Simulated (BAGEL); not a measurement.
# HF/3-21G (density fitting with qzvpp-jkfit) run of C2H5AlS (SMILES C=C[S][AlH2])

Aim: the vertical ionisation energy of C2H5AlS at HF/3-21G (density fitting with qzvpp-jkfit), from 2 runs. 

The calculation is run with BAGEL 1.2.2.

## 1. The system as given

C2H5AlS: 9 atoms, total charge 0, spin state singlet. SMILES: `C=C[S][AlH2]`. Geometry: a GFN2-xTB relaxation, a rough one for these elements and not checked as a minimum. This is one conformer, not always the lowest.

Bond lengths: C1–C2 1.328 Å, C2–S3 1.786 Å, S3–Al4 2.197 Å, C1–H5 1.078 Å, C1–H6 1.081 Å, C2–H7 1.081 Å, Al4–H8 1.535 Å, Al4–H9 1.537 Å. Angles: C1–C2–S3 124.0°, C2–S3–Al4 81.9°, C1–C2–H7 122.1°, S3–C2–H7 113.7°, C2–C1–H5 121.1°, C2–C1–H6 121.7°, S3–Al4–H8 124.1°, S3–Al4–H9 116.7°, H5–C1–H6 117.2°, H8–Al4–H9 119.2°.

## 2. The energy at HF/3-21G (density fitting with qzvpp-jkfit)

The input, hf.json:

```json
{ "bagel": [

{
  "title": "molecule",
  "basis": "3-21g",
  "df_basis": "qzvpp-jkfit",
  "angstrom": true,
  "geometry": [
    { "atom": "C", "xyz": [      -0.516030,       1.132670,       0.559000 ] },
    { "atom": "C", "xyz": [       0.745170,       0.779020,       0.341030 ] },
    { "atom": "S", "xyz": [       1.437720,      -0.795770,       0.820380 ] },
    { "atom": "Al", "xyz": [      -0.031090,      -1.535760,      -0.636000 ] },
    { "atom": "H", "xyz": [      -0.871430,       2.115590,       0.295890 ] },
    { "atom": "H", "xyz": [      -1.211430,       0.473780,       1.059710 ] },
    { "atom": "H", "xyz": [       1.468660,       1.462100,      -0.080960 ] },
    { "atom": "H", "xyz": [      -1.540960,      -1.613220,      -0.371210 ] },
    { "atom": "H", "xyz": [       0.519400,      -2.018410,      -1.987840 ] }
  ]
},

{ "title": "hf" },

{ "title": "print", "file": "orbitals.molden", "orbitals": true }

]}
```

Started as:

```bash
$ BAGEL_NUM_THREADS=1 BAGEL hf.json > hf.out
```

What it wrote:

```text
* using 1 threads per process

  ===============================================================
  ===============================================================

  *** Geometry ***

  { "atom" : "C", "xyz" : [     -0.975155,      2.140436,      1.056357 ] },
  { "atom" : "C", "xyz" : [      1.408167,      1.472134,      0.644453 ] },
  { "atom" : "S", "xyz" : [      2.716897,     -1.503787,      1.550294 ] },
  { "atom" : "Al", "xyz" : [     -0.058752,     -2.902166,     -1.201866 ] },
  { "atom" : "H", "xyz" : [     -1.646764,      3.997886,      0.559151 ] },
  { "atom" : "H", "xyz" : [     -2.289271,      0.895314,      2.002562 ] },
  { "atom" : "H", "xyz" : [      2.775365,      2.762969,     -0.152992 ] },
  { "atom" : "H", "xyz" : [     -2.911992,     -3.048544,     -0.701485 ] },
  { "atom" : "H", "xyz" : [      0.981524,     -3.814242,     -3.756473 ] },

  Number of auxiliary basis functions:      496

  Since a DF basis is specified, we compute 2- and 3-index integrals:
    o Being stored without compression. Storage requirement is 0.012 GB

  Number of basis functions:       54
  Number of electrons      :       46

    * METHOD: MOLECULE                             0.16

  *** RHF ***

  === Nuclear Repulsion ===
   188.5558850690

      * DIIS with orbital gradients will be used.

  === RHF iteration (3-21g) ===
      0       -714.28547532          0.01174833           0.03
      1       -714.33554918          0.00363885           0.03
      2       -714.33994303          0.00137222           0.03
      3       -714.34066083          0.00034266           0.03
      4       -714.34071384          0.00010171           0.03
      5       -714.34072493          0.00002573           0.03
      6       -714.34072559          0.00000582           0.03
      7       -714.34072562          0.00000147           0.03
      8       -714.34072562          0.00000066           0.03
      9       -714.34072562          0.00000024           0.03
     10       -714.34072562          0.00000008           0.03
     11       -714.34072562          0.00000003           0.03
     12       -714.34072562          0.00000001           0.03
     13       -714.34072562          0.00000000           0.03
    * SCF iteration converged.

    * Permanent dipole moment:
           (    0.717990,    -0.403222,     0.398296) a.u.

    * METHOD: HF                                   0.56

    * METHOD: PRINT                                0.01

  ===============================================================
```

It took 0.88 s on 1 thread of Arm Neoverse V2, shared host; peak memory 0.088 GiB.

## 3. The doublet cation

The input, input.json:

```json
{ "bagel": [

{
  "title": "molecule",
  "basis": "3-21g",
  "df_basis": "qzvpp-jkfit",
  "angstrom": true,
  "geometry": [
    { "atom": "C", "xyz": [   -0.516030,    1.132670,    0.559000 ] },
    { "atom": "C", "xyz": [    0.745170,    0.779020,    0.341030 ] },
    { "atom": "S", "xyz": [    1.437720,   -0.795770,    0.820380 ] },
    { "atom": "Al", "xyz": [   -0.031090,   -1.535760,   -0.636000 ] },
    { "atom": "H", "xyz": [   -0.871430,    2.115590,    0.295890 ] },
    { "atom": "H", "xyz": [   -1.211430,    0.473780,    1.059710 ] },
    { "atom": "H", "xyz": [    1.468660,    1.462100,   -0.080960 ] },
    { "atom": "H", "xyz": [   -1.540960,   -1.613220,   -0.371210 ] },
    { "atom": "H", "xyz": [    0.519400,   -2.018410,   -1.987840 ] }
  ]
},
{ "title": "uhf", "charge": 1, "nopen": 1 },
{ "title": "print", "file": "orbitals.molden", "orbitals": true }

]}
```

Started as:

```bash
$ BAGEL_NUM_THREADS=1 BAGEL input.json > input.out
```

What it wrote:

```text
* using 1 threads per process

  ===============================================================
  ===============================================================

  *** Geometry ***

  { "atom" : "C", "xyz" : [     -0.975155,      2.140436,      1.056357 ] },
  { "atom" : "C", "xyz" : [      1.408167,      1.472134,      0.644453 ] },
  { "atom" : "S", "xyz" : [      2.716897,     -1.503787,      1.550294 ] },
  { "atom" : "Al", "xyz" : [     -0.058752,     -2.902166,     -1.201866 ] },
  { "atom" : "H", "xyz" : [     -1.646764,      3.997886,      0.559151 ] },
  { "atom" : "H", "xyz" : [     -2.289271,      0.895314,      2.002562 ] },
  { "atom" : "H", "xyz" : [      2.775365,      2.762969,     -0.152992 ] },
  { "atom" : "H", "xyz" : [     -2.911992,     -3.048544,     -0.701485 ] },
  { "atom" : "H", "xyz" : [      0.981524,     -3.814242,     -3.756473 ] },

  Number of auxiliary basis functions:      496

  Since a DF basis is specified, we compute 2- and 3-index integrals:
    o Being stored without compression. Storage requirement is 0.012 GB

  Number of basis functions:       54
  Number of electrons      :       46

    * METHOD: MOLECULE                             0.16

  *** Open-shell HF ***

  === Nuclear Repulsion ===
   188.5558850690

      * DIIS with orbital gradients will be used.

  === UHF iteration (3-21g) ===
      0       -713.95831570          0.02246624           0.07
      1       -714.02518687          0.00865225           0.07
      2       -714.03479991          0.00397183           0.07
      3       -714.03767043          0.00194923           0.07
      4       -714.03980186          0.00096067           0.07
      5       -714.04105462          0.00048328           0.07
      6       -714.04137953          0.00030700           0.07
      7       -714.04155107          0.00024926           0.07
      8       -714.04171173          0.00015976           0.07
      9       -714.04180933          0.00008945           0.07
     10       -714.04183877          0.00003495           0.07
     11       -714.04184155          0.00000966           0.07
     12       -714.04184183          0.00000352           0.07
     13       -714.04184192          0.00000173           0.07
     14       -714.04184195          0.00000106           0.07
     15       -714.04184197          0.00000071           0.07
     16       -714.04184197          0.00000051           0.07
     17       -714.04184197          0.00000039           0.07
     18       -714.04184197          0.00000030           0.07
     19       -714.04184197          0.00000024           0.07
     20       -714.04184198          0.00000017           0.07
     21       -714.04184198          0.00000010           0.07
     22       -714.04184198          0.00000006           0.07
     23       -714.04184198          0.00000003           0.07
     24       -714.04184198          0.00000002           0.07
     25       -714.04184198          0.00000001           0.07
     26       -714.04184198          0.00000001           0.07
     27       -714.04184198          0.00000001           0.07
    * SCF iteration converged.

    * S^2 (UHF) is 0.8326

    * Permanent dipole moment:
           (    0.373256,    -0.288729,    -0.006215) a.u.

    * METHOD: UHF                                  2.08

    * METHOD: PRINT                                0.01

  ===============================================================
```

Run time: 2.4 s. Hardware: 1 thread of Arm Neoverse V2, shared host; peak memory 0.088 GiB.

## 4. Outcome

At HF/3-21G (density fitting with qzvpp-jkfit):

```
                                          quantity          value
                     singlet C2H5AlS: total energy  -714.34073 Eh
                    singlet C2H5AlS: dipole moment         2.33 D
                      singlet C2H5AlS: HOMO energy       -9.29 eV
                      singlet C2H5AlS: LUMO energy        1.43 eV
                    singlet C2H5AlS: HOMO–LUMO gap       10.72 eV
                      doublet cation: total energy  -714.04184 Eh
                              doublet cation: ⟨S²⟩          0.833
vertical ionisation energy (to the doublet cation)       8.133 eV
```

**Reading.** The vertical ionisation energy comes to 8.13 eV (188 kcal/mol). The negative HOMO energy of the first species, 9.29 eV, lies 1.16 eV above that difference.
